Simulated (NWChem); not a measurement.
**Correlation energy of bromotrifluoromethane (CBrF3)**

```
C
F 1 1.3178
F 1 1.3178 2 108.95
F 1 1.3178 2 108.95 3 -118.74
Br 1 1.9311 2 109.99 3 120.63
```
Charge 0, spin multiplicity 1.

The numbers come from NWChem runs, not from measurements. Structure: optimised with PBE0/def2-SVP, a minimum by its harmonic frequencies.

Basis set: def2-SVP. Each correlation energy counts from its own Hartree-Fock reference.

The Hamiltonian is non-relativistic. The correlated methods keep 13 core orbitals frozen. Coupled-cluster values serve here as a point of comparison, not as the truth.

### Question
Order these methods by the correlation energy they give, lowest first: SCS-MP2, MP2, CCSD, CCSD+T(CCSD).

### Answer
CCSD+T(CCSD) (-941.5 mHa), CCSD (-920.0 mHa), MP2 (-911.0 mHa), SCS-MP2 (-863.7 mHa)
